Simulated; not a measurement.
# K4Ru: a trial structure relaxed, part 4 of 4

The task: take a trial cell of K4Ru to zero force and stress.

DFT PBE, scalar-relativistic, plane waves, PAW. Earlier steps stand in the parts before.

### Step 7. Relaxation repeated from the relaxed cell

input.yaml

```yaml
crystal:
  lattice:
    - [6.5531136051, 0.0, 0.0]
    - [0.0, 6.5531136051, 0.0]
    - [0.0, 0.0, 6.5531136051]
  atoms:
    - { symbol: K, position: [0.0, 0.5, 0.5] }
    - { symbol: K, position: [0.5, 0.0, 0.5] }
    - { symbol: K, position: [0.5, 0.5, 0.0] }
    - { symbol: K, position: [0.0, 0.0, 0.0] }
    - { symbol: Ru, position: [0.5, 0.5, 0.5], spin: 2.18 }
basis:
  ecutwfc: 420
kpoints:
  mp_grid: { grid: [6, 6, 6] }
hamiltonian:
  xc: pbe
scf:
  occupations: { method: gaussian, width: 0.1 }
output:
  forces: true
  stress: true
  eigenvalues: true
  populations: true
  write_density: true
  write_potential: true
  elf: true
  volumetric_format: npy
magnetization:
  spin_polarized: true
relax:
  adjacent_minimum: "off"
  f_tol: 0.01
  max_steps: 80
  cell: { stress_tol: 0.05 }
```

Run with:

```console
$ dft run input.yaml --threads 1 --pin off --max-ram 2048MiB --backend cpu --events-out ev --progress --plain --runs-dir out
```

The log of the run:

```text
Warning: RAYON_NUM_THREADS=1 ignored (pool sized by the plan → 1); use --threads N
Engine: dft, aarch64-unknown-linux-gnu
Pseudopotentials: kind: paw
Pseudopotential: K, paw, valence charge 9, recommended cutoff 420 eV (normal), K.paw
Pseudopotential: Ru, paw, valence charge 16, recommended cutoff 420 eV (normal), Ru.paw
Functional definition: PBE
  parameter kappa = 0.804
  parameter beta = 0.06672455060314922
  exchange = pbe_x(kappa = kappa, mu = beta*pi^2/3)
  correlation = pbe_c(beta = beta)
Crystal: 5 atoms, lattice volume = 281.412 Å³
Basis set: ecut = 420 eV, 5449 PW (Γ), exchange–correlation on 90×90×90 points (8 copies of the dense FFT grid, shifted against one another)
Bands: 33, of which v1, the nominal top of the filled ones, is band 26 counted from 1 (25 counted from 0)
Symmetry: 48 space group operations
Space group: Pm-3m (ITA 221), of the structure as read, at distance tolerance 6.6e-5 Å
Magnetic group: BNS 221.92 (UNI 1594), of the structure as read, at distance tolerance 6.6e-5 Å
k-points: 20 of 216
Non-local potential: K, projectors of the file, l = 0: 3, l = 1: 2, l = 2: 2
Non-local potential: Ru, projectors of the file, l = 0: 3, l = 1: 2, l = 2: 2, l = 3: 1
PAW form: soft (Blöchl's): semilocal exchange-correlation on the pseudo side does not see the compensation charge
PAW one-centre angular grid: K, 110 points (default); XC on 64 Gauss nodes
PAW one-centre angular grid: Ru, 590 points (default); XC on 64 Gauss nodes
Initial density: superposition of atomic densities (chi_scale 0.1, normalization cell, long waves kept (reshape's long-wave potential 0.02 eV rms))
Starting moments: Σ|m| = 2.18 μB on 1 of 5 sites
Initial wavefunctions: pseudopotential atomic-orbital guess
Functional: x = pbe(κ = 0.804, μ = 0.2195149727645171), c = pbe(β = 0.06672455060314922)
SCF iter   1: F=—  HF=-12026.361044 eV  |F-HF|=—  |Δ(HF+E_count)|=         —  Δρ=3.46e-2 (↑3.46e-2 ↓3.29e-2)  dr2=2.65e1  dr2_m=2.05e-2  M=2.580 μB ∫|m|=2.694 μB  β_m=0.30  ethr=3.10e-3  ⟨swp⟩=7.7  Hψ=5711  notcnv=0
Mixer restart at iter 1: flushing history
preconditioner: auto → Kerker (q_TF=auto, 2.059 Å⁻¹)  [metal: Δε(μ)=0.005 eV  Ē_g=2.146 eV  σ=0.100 eV  W_gap=0.03  n_scr=32 (ndim 8)  ℏωp=7.7 eV  f_vac=0.000  D(μ)=12.93/eV (n_scr^D=122)]
spin=Collinear: Kerker preconditioning applied to the charge; magnetization (m = ρ↑ − ρ↓) channel mixes plain (no charge-response kernel on spin).
SCF iter   2: F=—  HF=-12025.637900 eV  |F-HF|=—  |Δ(HF+E_count)|=   7.23e-1  Δρ=1.38e-2 (↑7.59e-3 ↓1.38e-2)  dr2=2.45e0  dr2_m=5.81e-2  M=2.299 μB ∫|m|=2.723 μB  β_m=0.35  ethr=3.10e-3  ⟨swp⟩=3.0  Hψ=3324  notcnv=0  defer=37
SCF iter   3: F=—  HF=-12025.158629 eV  |F-HF|=—  |Δ(HF+E_count)|=   4.79e-1  Δρ=1.03e-2 (↑4.52e-3 ↓1.03e-2)  dr2=1.97e-1  dr2_m=6.50e-2  M=2.106 μB ∫|m|=2.631 μB  β_m=0.68  ethr=3.10e-3  ⟨swp⟩=2.1  Hψ=1983  notcnv=0  defer=41
SCF iter   4: F=—  HF=-12025.639962 eV  |F-HF|=—  |Δ(HF+E_count)|=         —  Δρ=8.48e-3 (↑1.03e-3 ↓8.48e-3)  dr2=6.30e-2  dr2_m=4.82e-2  M=2.033 μB ∫|m|=2.525 μB  β_m=1.00  ethr=3.78e-4  ⟨swp⟩=2.0  Hψ=2861  notcnv=0  defer=45
Mixer restart at iter 4: flushing history
SCF iter   5: F=—  HF=-12025.677316 eV  |F-HF|=—  |Δ(HF+E_count)|=   3.74e-2  Δρ=3.84e-3 (↑1.13e-3 ↓3.84e-3)  dr2=2.07e-1  dr2_m=5.22e-3  M=1.953 μB ∫|m|=2.373 μB  β_m=0.68  ethr=9.62e-5  ⟨swp⟩=2.0  Hψ=2536  notcnv=0  defer=45
SCF iter   6: F=—  HF=-12025.696726 eV  |F-HF|=—  |Δ(HF+E_count)|=   1.94e-2  Δρ=2.05e-3 (↑2.05e-3 ↓1.13e-3)  dr2=3.20e-2  dr2_m=1.11e-3  M=1.969 μB ∫|m|=2.393 μB  β_m=0.62  ethr=9.62e-5  ⟨swp⟩=2.8  Hψ=2821  notcnv=0  defer=45
SCF iter   7: F=—  HF=-12025.691469 eV  |F-HF|=—  |Δ(HF+E_count)|=   5.26e-3  Δρ=5.63e-4 (↑4.29e-4 ↓5.63e-4)  dr2=1.35e-2  dr2_m=1.87e-4  M=1.975 μB ∫|m|=2.389 μB  β_m=0.80  ethr=6.15e-5  ⟨swp⟩=2.0  Hψ=2494  notcnv=0  defer=45
SCF iter   8: F=—  HF=-12025.690047 eV  |F-HF|=—  |Δ(HF+E_count)|=   1.42e-3  Δρ=3.39e-4 (↑2.50e-4 ↓3.39e-4)  dr2=2.17e-3  dr2_m=3.02e-5  M=1.994 μB ∫|m|=2.416 μB  β_m=0.90  ethr=2.61e-5  ⟨swp⟩=1.9  Hψ=1403  notcnv=0  defer=45
SCF iter   9: F=—  HF=-12025.690148 eV  |F-HF|=—  |Δ(HF+E_count)|=   1.02e-4  Δρ=1.95e-4 (↑7.29e-5 ↓1.95e-4)  dr2=1.00e-3  dr2_m=1.62e-5  M=1.995 μB ∫|m|=2.425 μB  β_m=0.93  ethr=4.17e-6  ⟨swp⟩=2.0  Hψ=1938  notcnv=0  defer=45
SCF iter  10: F=—  HF=-12025.690044 eV  |F-HF|=—  |Δ(HF+E_count)|=   1.04e-4  Δρ=7.94e-5 (↑2.26e-5 ↓7.94e-5)  dr2=9.45e-5  dr2_m=3.83e-6  M=1.998 μB ∫|m|=2.432 μB  β_m=0.96  ethr=1.93e-6  ⟨swp⟩=2.0  Hψ=1422  notcnv=0  defer=45
SCF iter  11: F=—  HF=-12025.690063 eV  |F-HF|=—  |Δ(HF+E_count)|=   1.90e-5  Δρ=1.51e-5 (↑1.12e-5 ↓1.51e-5)  dr2=1.38e-6  dr2_m=1.62e-7  M=1.997 μB ∫|m|=2.434 μB  β_m=0.97  ethr=1.82e-7  ⟨swp⟩=2.0  Hψ=1945  notcnv=0  defer=45
SCF iter  12: F=—  HF=-12025.690063 eV  |F-HF|=—  |Δ(HF+E_count)|=   2.83e-7  Δρ=9.50e-6 (↑3.96e-6 ↓9.50e-6)  dr2=1.15e-6  dr2_m=3.44e-8  M=1.997 μB ∫|m|=2.435 μB  β_m=0.99  ethr=2.66e-9  ⟨swp⟩=2.0  Hψ=1981  notcnv=0  defer=45
SCF iter  13: F=—  HF=-12025.690063 eV  |F-HF|=—  |Δ(HF+E_count)|=   1.21e-7  Δρ=1.93e-6 (↑1.10e-6 ↓1.93e-6)  dr2=4.54e-8  dr2_m=9.98e-10  M=1.998 μB ∫|m|=2.434 μB  β_m=0.99  ethr=2.20e-9  ⟨swp⟩=2.0  Hψ=1585  notcnv=0  defer=45
SCF iter  14: F=-12025.690063 eV  HF=-12025.690063 eV  |F-HF|=1.84e-8  |Δ(HF+E_count)|=   7.81e-9  Δρ=1.23e-6 (↑5.36e-7 ↓1.23e-6)  dr2=2.35e-8  dr2_m=4.45e-10  M=1.998 μB ∫|m|=2.434 μB  ethr=8.73e-11  ⟨swp⟩=12.1  Hψ=8265  notcnv=0
SCF 1 converged in 14 iterations: F = -12025.690063 eV  dr2 = 2.35e-8
relax step   1: F+E_penalty+E_count = -12025.69006275 eV  Δ(F+E_penalty+E_count) = +0.000e0 eV  max|allowed force component| = 7.491e-28 eV/Å  Δτ_max = 0.0000 Å  P = +0.014 GPa  Ω = 281.412 Å³  (14 SCF iters, dr2 threshold 1.00e-7 eV, accepted)
Initial density: handed on by an earlier stage of this run
Starting moments: Σ|m| = 2.18 μB on 1 of 5 sites; this step starts from the density that it was given
Initial wavefunctions: pseudopotential atomic-orbital guess (no wavefunctions were taken with the density)
iter 1 solved again at ethr=1.73e-7 eV; its pass at ethr=3.10e-3 eV (dr2=8.99e-5 eV) is discarded
SCF iter   1: F=—  HF=-12025.690149 eV  |F-HF|=—  |Δ(HF+E_count)|=         —  Δρ=4.50e-7 (↑4.50e-7 ↓3.77e-7)  dr2=4.37e-9  dr2_m=1.78e-11  M=1.998 μB ∫|m|=2.435 μB  β_m=0.65  ethr=1.73e-7  ⟨swp⟩=3.5  Hψ=9732  notcnv=0
eigensolver tolerance schedule: the retry pair's looser diagonalisation over-reported the residual by 20570.66 of it (diagonalisation noise at an unbounded share of the residual, at the tolerance the schedule requests for it); recorded, not acted on — ethr = c·dr2/N_el stays at c = 1.0e-1
preconditioner: auto → Kerker (q_TF=auto, 1.426 Å⁻¹)  [metal: Δε(μ)=0.054 eV  Ē_g=2.462 eV  σ=0.100 eV  W_gap=0.30  n_scr=18 (ndim 8)  ℏωp=7.7 eV  f_vac=0.000  D(μ)=3.26/eV (n_scr^D=18)]
spin=Collinear: Kerker preconditioning applied to the charge; magnetization (m = ρ↑ − ρ↓) channel mixes plain (no charge-response kernel on spin).
SCF iter   2: F=—  HF=-12025.690063 eV  |F-HF|=—  |Δ(HF+E_count)|=   8.58e-5  Δρ=3.14e-7 (↑3.14e-7 ↓2.84e-7)  dr2=1.44e-9  dr2_m=7.29e-11  M=1.998 μB ∫|m|=2.434 μB  β_m=0.59  ethr=8.40e-12  ⟨swp⟩=3.0  Hψ=2558  notcnv=0
SCF iter   3: F=—  HF=-12025.690063 eV  |F-HF|=—  |Δ(HF+E_count)|=  1.60e-10  Δρ=1.64e-7 (↑1.24e-7 ↓1.64e-7)  dr2=6.84e-10  dr2_m=1.29e-11  M=1.998 μB ∫|m|=2.434 μB  β_m=0.79  ethr=2.77e-12  ⟨swp⟩=2.0  Hψ=1494  notcnv=0
SCF iter   4: F=—  HF=-12025.690063 eV  |F-HF|=—  |Δ(HF+E_count)|=  1.16e-10  Δρ=5.55e-8 (↑4.75e-8 ↓5.55e-8)  dr2=5.38e-11  dr2_m=8.22e-13  M=1.998 μB ∫|m|=2.434 μB  β_m=0.74  ethr=1.31e-12  ⟨swp⟩=2.0  Hψ=1570  notcnv=0
SCF iter   5: F=—  HF=-12025.690063 eV  |F-HF|=—  |Δ(HF+E_count)|=  4.73e-11  Δρ=3.73e-8 (↑1.45e-8 ↓3.73e-8)  dr2=1.27e-11  dr2_m=9.86e-13  M=1.998 μB ∫|m|=2.434 μB  β_m=0.87  ethr=1.00e-12  ⟨swp⟩=1.7  Hψ=1364  notcnv=0
SCF iter   6: F=-12025.690063 eV  HF=-12025.690063 eV  |F-HF|=7.28e-12  |Δ(HF+E_count)|=  2.55e-11  Δρ=1.87e-8 (↑1.87e-8 ↓8.21e-9)  dr2=2.09e-12  dr2_m=2.33e-13  M=1.998 μB ∫|m|=2.434 μB  ethr=1.00e-12  ⟨swp⟩=4.5  Hψ=5413  notcnv=0
SCF 2 converged in 6 iterations: F = -12025.690063 eV  dr2 = 2.09e-12
relax step   2: F+E_penalty+E_count = -12025.69006277 eV  Δ(F+E_penalty+E_count) = -1.763e-8 eV  max|allowed force component| = 5.409e-28 eV/Å  Δτ_max = 0.0000 Å  P = +0.014 GPa  Ω = 281.412 Å³  stress off target by 1.37e-2 GPa  SCF on the basis re-selected at this cell (its energy is not comparable with the rows above)  (6 SCF iters)
basis re-selected at this cell: Δ(F+E_penalty+E_count) = -1.763e-8 eV, ΔP = +0.000 GPa vs the last step (what re-selecting the basis moved, of the pressure what is left beyond the Pulay correction that the steps carried, after the strain that the cell walked since its last selection, with what the two solves' SCF thresholds leave and, on support functions, any second-order correction that the steps lacked; it is no measure of the basis error at this ecutwfc). This SCF's stress stands 1.37e-2 GPa from its target on what of the cell is left free (relax.cell.stress_tol is 5.00e-2 GPa) and its largest allowed force component is 5.41e-28 eV/Å (relax.f_tol is 1.00e-2 eV/Å): within both
SCF converged after 6 iterations
Magnetization: 1.9976 μB (26.9988 up, 25.0012 down)
Absolute magnetization: 2.4349 μB (∫|ρ↑−ρ↓|, with the PAW one-centre terms)
Spin contamination: 0.1393 ħ² per cell (⟨S²⟩ above its minimum at these occupations)
Per-site moments (μB) at R_I (Å): [(0.006897397036066903, 1.351579681051875), (0.006897397036066493, 1.351579681051875), (0.006897397036067015, 1.351579681051875), (0.0013560992056573344, 1.9114223155714636), (1.982623882224037, 1.351579681051875)]
Free energy (F): -12025.690063 eV
Harris-Foulkes:  -12025.690063 eV  (|F-HF|=7.28e-12)
Internal energy: -12025.673760 eV  (E = F + TS)
E sigma→0 (E₀):  -12025.681911 eV
Entropy (-TS):   -0.016303 eV (-3.261 meV/atom)
Fermi energy:    2.825464 eV
--- Per-component energies (eV) ---
  E_band       = -872.417135
  E_kinetic    = 1528.102663
  E_local      = -6159.342532  (includes V_loc(G=0)·N_el)
  E_nonlocal   = 402.013479
  E_hartree    = 2294.188190
  E_xc         = -724.176587
  E_vxc        = -889.070185  (∫ρ·V_xc dr)
  E_paw        = -6591.519037  (= ΣΔE_a)
  E_vpaw       = -342.496702  (= ΣTr[D̂ρ^β])
  E_aug_tail   = -0.000196  (compensation charges beyond the density's cutoff)
  E_ewald      = -2774.939740
  E_smearing   = -0.016303  (= −TS)
  E_closure    = -0.000000  (closes the sum)
  Σ components = -12025.690063   (vs F -12025.690063, Δ=0.00e0)
--- Forces (eV/Å), atoms counted from 1 ---
  atom   1  K      0.00000000     0.00000000     0.00000000
  atom   2  K      0.00000000    -0.00000000     0.00000000
  atom   3  K      0.00000000    -0.00000000    -0.00000000
  atom   4  K      0.00000000     0.00000000     0.00000000
  atom   5  Ru     0.00000000    -0.00000000    -0.00000000
  max |Σ_I F_I| component: 1.33e-27 eV/Å
--- Stress (GPa, compression-positive) ---
        0.013747       0.000000       0.000000
        0.000000       0.013747       0.000000
        0.000000       0.000000       0.013747
  P = ⅓ Tr σ = 0.0137 GPa (0.137 kbar)
--- Band table (eV; the first three rows and the last of 40) ---
  k-point 0 ↑: bands = ["-69.2675", "-39.3654", "-39.3654", "-39.3654", "-29.4522", "-28.5394", "-28.5345", "-28.5345", "-12.9332", "-12.9332", "-12.9332", "-12.0749", "-12.0749", "-12.0749", "-12.0552", "-12.0552", "-12.0552", "-11.9940", "-11.9940", "-11.9940", "0.2913", "0.9368", "0.9368", "1.6193", "1.6193", "1.6193", "2.7739", "4.1680", "4.1680", "4.3323", "4.3323", "4.3323", "5.8868"]
  k-point 1 ↑: bands = ["-69.2675", "-39.3655", "-39.3654", "-39.3654", "-29.4522", "-28.5391", "-28.5347", "-28.5345", "-12.9332", "-12.9331", "-12.9331", "-12.0732", "-12.0732", "-12.0731", "-12.0559", "-12.0559", "-12.0554", "-11.9994", "-11.9952", "-11.9952", "0.3931", "0.9388", "0.9748", "1.6215", "1.6280", "1.6280", "2.6585", "3.7126", "4.2508", "4.3703", "4.3703", "4.9751", "5.7257"]
  k-point 2 ↑: bands = ["-69.2675", "-39.3655", "-39.3655", "-39.3655", "-29.4522", "-28.5383", "-28.5353", "-28.5345", "-12.9332", "-12.9329", "-12.9329", "-12.0692", "-12.0692", "-12.0685", "-12.0578", "-12.0578", "-12.0558", "-12.0112", "-11.9977", "-11.9977", "0.6311", "0.9427", "1.0986", "1.6259", "1.6455", "1.6455", "2.2058", "3.6831", "4.4532", "4.4694", "4.4694", "5.4242", "5.4242"]
  k-point 19 ↓: bands = ["-67.9744", "-37.9740", "-37.9740", "-37.9740", "-29.4535", "-28.5327", "-28.5327", "-28.5327", "-12.9327", "-12.9327", "-12.9327", "-12.0883", "-12.0883", "-12.0883", "-12.0522", "-12.0408", "-12.0408", "-12.0408", "-11.9740", "-11.9740", "2.3373", "2.3373", "2.3373", "2.4225", "3.2052", "3.2052", "3.2052", "3.3629", "3.3803", "3.3803", "4.0144", "4.0144", "4.0144"]
--- Relaxed structure (1 steps of the walk, 1 accepted, 1 SCFs on fresh bases) ---
  F+E_penalty+E_count = -12025.69006277 eV   max|allowed force component| = 5.409e-28 eV/Å   (the final SCF, on the basis selected at the relaxed cell)
  cell:  # Å, volume = 281.4123 Å³
    - [6.5531136051, 0.0, 0.0]
    - [0.0, 6.5531136051, 0.0]
    - [0.0, 0.0, 6.5531136051]
  atoms:
    - { symbol: K, position: [0.0, 0.49999999999999994, 0.49999999999999994] }
    - { symbol: K, position: [0.49999999999999994, 0.0, 0.49999999999999994] }
    - { symbol: K, position: [0.49999999999999994, 0.49999999999999994, 0.0] }
    - { symbol: K, position: [0.0, 0.0, 0.0] }
    - { symbol: Ru, position: [0.49999999999999994, 0.49999999999999994, 0.49999999999999994] }
--- Löwdin populations: 5 sites ---
  site symbol       q [e]    m [muB]
     0      K      8.6503    -0.0603
     1      K      8.6503    -0.0603
     2      K      8.6503    -0.0603
     3      K      8.9112     0.0369
     4     Ru     16.8157     2.2254
  spilling = 0.006196 (of n_electrons = 52.000000)
```

It took 64 s on 1 thread of Arm Neoverse V1, shared host; peak memory 0.65 GiB.

Relaxation path:

```csv
step,E - E(step 1) (eV/cell),largest force component (eV/Å),pressure (GPa),volume (Å³)
1,0.0000,0.0000,0.01,281.41
2,0.0000,0.0000,0.01,281.41
```

Step 1 is the start. Step 2 repeats the geometry before it on a plane-wave basis chosen anew for that cell, so its energy need not be comparable with the rows above.

|  | before | after | change |
| --- | --- | --- | --- |
| a (Å) | 6.553 | 6.553 | 0.0 % |
| b (Å) | 6.553 | 6.553 | 0.0 % |
| c (Å) | 6.553 | 6.553 | 0.0 % |
| volume (Å³/atom) | 56.28 | 56.28 | 0.0 % |
| shortest distance (Å) | 3.277 | 3.277 | 0.0 % |
| space group (0.01 Å) | Pm-3m | Pm-3m | same |

The run keeps the 48 symmetry operations of the start, so it could not have lowered the symmetry.

By site:

| atom | moment in the atom's sphere (μB) | Löwdin electrons |
| --- | --- | --- |
| K1 | 0.01 | 8.65 |
| K2 | 0.01 | 8.65 |
| K3 | 0.01 | 8.65 |
| K4 | 0.00 | 8.91 |
| Ru5 | 1.98 | 16.82 |

The Löwdin counts miss 0.32 of the 52 electrons, which the atomic orbitals do not span, so they are no charges.

Density in a lattice plane of the grid's cell (edges 6.55 and 6.55 Å, at 0.500 of the third edge), which holds K and Ru.

Ten even steps from ' ' (0.01 e/Å³) to '@' (9.99 e/Å³):
```
                    ::------::                  
                      ......                    
                                                
                                                
                                                
                                                
                                                
::..                ..::--::..                ..
----::            ..==##%%##==..            ::--
====::..          ..++@@@@@@++..          ..::==
----::            ..==##%%##==..            ::--
::..                ..::--::..                ..
                                                
                                                
                                                
                                                
                                                
                      ......                    
                    ::------::                  
                  ..::======::..                
```
Columns run along the first of these edges and rows up along the second, over one cell in 24 and 20 even steps from the bottom left corner. Atoms in the plane (fractional): K at (0.00, 0.50), K at (0.50, 0.00), Ru at (0.50, 0.50).

ELF in the same plane.

Values, 12 rows by 12 columns:
```
0.35 0.31 0.14 0.03 0.32 0.85 0.86 0.85 0.32 0.03 0.14 0.31
0.11 0.14 0.17 0.09 0.04 0.23 0.41 0.23 0.04 0.09 0.17 0.14
0.03 0.03 0.09 0.28 0.24 0.12 0.08 0.12 0.24 0.28 0.09 0.03
0.60 0.32 0.04 0.24 0.35 0.24 0.17 0.24 0.35 0.24 0.04 0.32
0.87 0.85 0.23 0.12 0.24 0.58 0.61 0.58 0.24 0.12 0.23 0.85
0.58 0.86 0.41 0.08 0.17 0.61 0.31 0.61 0.17 0.08 0.41 0.86
0.87 0.85 0.23 0.12 0.24 0.58 0.61 0.58 0.24 0.12 0.23 0.85
0.60 0.32 0.04 0.24 0.35 0.24 0.17 0.24 0.35 0.24 0.04 0.32
0.03 0.03 0.09 0.28 0.24 0.12 0.08 0.12 0.24 0.28 0.09 0.03
0.11 0.14 0.17 0.09 0.04 0.23 0.41 0.23 0.04 0.09 0.17 0.14
0.35 0.31 0.14 0.03 0.32 0.85 0.86 0.85 0.32 0.03 0.14 0.31
0.41 0.35 0.11 0.03 0.60 0.87 0.58 0.87 0.60 0.03 0.11 0.35
```
Columns run along the first of these edges and rows up along the second, over one cell in 12 and 12 even steps from the bottom left corner. Atoms in the plane (fractional): K at (0.00, 0.50), K at (0.50, 0.00), Ru at (0.50, 0.50).

Both are smooth fields of the valence electrons: close to the nuclei they are not physical.

Spin density (up less down) in a lattice plane of the grid's cell (edges 6.55 and 6.55 Å, at 0.500 of the third edge), which holds K and Ru.

Ten even steps from ' ' (0.00 e/Å³) to '@' (0.98 e/Å³):
```
                                                
                                                
                                                
                                                
                                                
                                                
                    ..::--::..                  
                    ..++%%++..                  
                ..--====%%====--..              
                ::++@@%%%%%%@@++::              
                ..--====%%====--..              
                    ..++%%++..                  
                    ..::--::..                  
                                                
                                                
                                                
                                                
                                                
                                                
                                                
```
Columns run along the first of these edges and rows up along the second, over one cell in 24 and 20 even steps from the bottom left corner. Atoms in the plane (fractional): K at (0.00, 0.50), K at (0.50, 0.00), Ru at (0.50, 0.50).

Outside the cores ELF peaks at 0.51 between the atoms, 1.9 Å from Ru.

### Step 8. Outcome

The summary covers parts 1 to 4. Changes of volume or cell count from the first structure of part 1.

| quantity | value |
| --- | --- |
| symmetry at the end (tolerance 0.05 Å) | space group Pm-3m (No. 221) |
| conventional cell | a = 6.553 Å, b = 6.553 Å, c = 6.553 Å, α = 90.00°, β = 90.00°, γ = 90.00° |
| volume | 56.28 Å³/atom |
| energy over the elements | +0.83 eV/atom |
| gap on the mesh | none (metal) |
| total moment | 2.00 μB/cell |

The space group Pm-3m (No. 221) is kept, and the volume per atom grows by 61.3 % from the first guess. The formation energy is positive, so the separate elements lie lower. No finished test with a distortion of lower symmetry is shown, so the end may be a saddle point. Other magnetic orders were not searched.
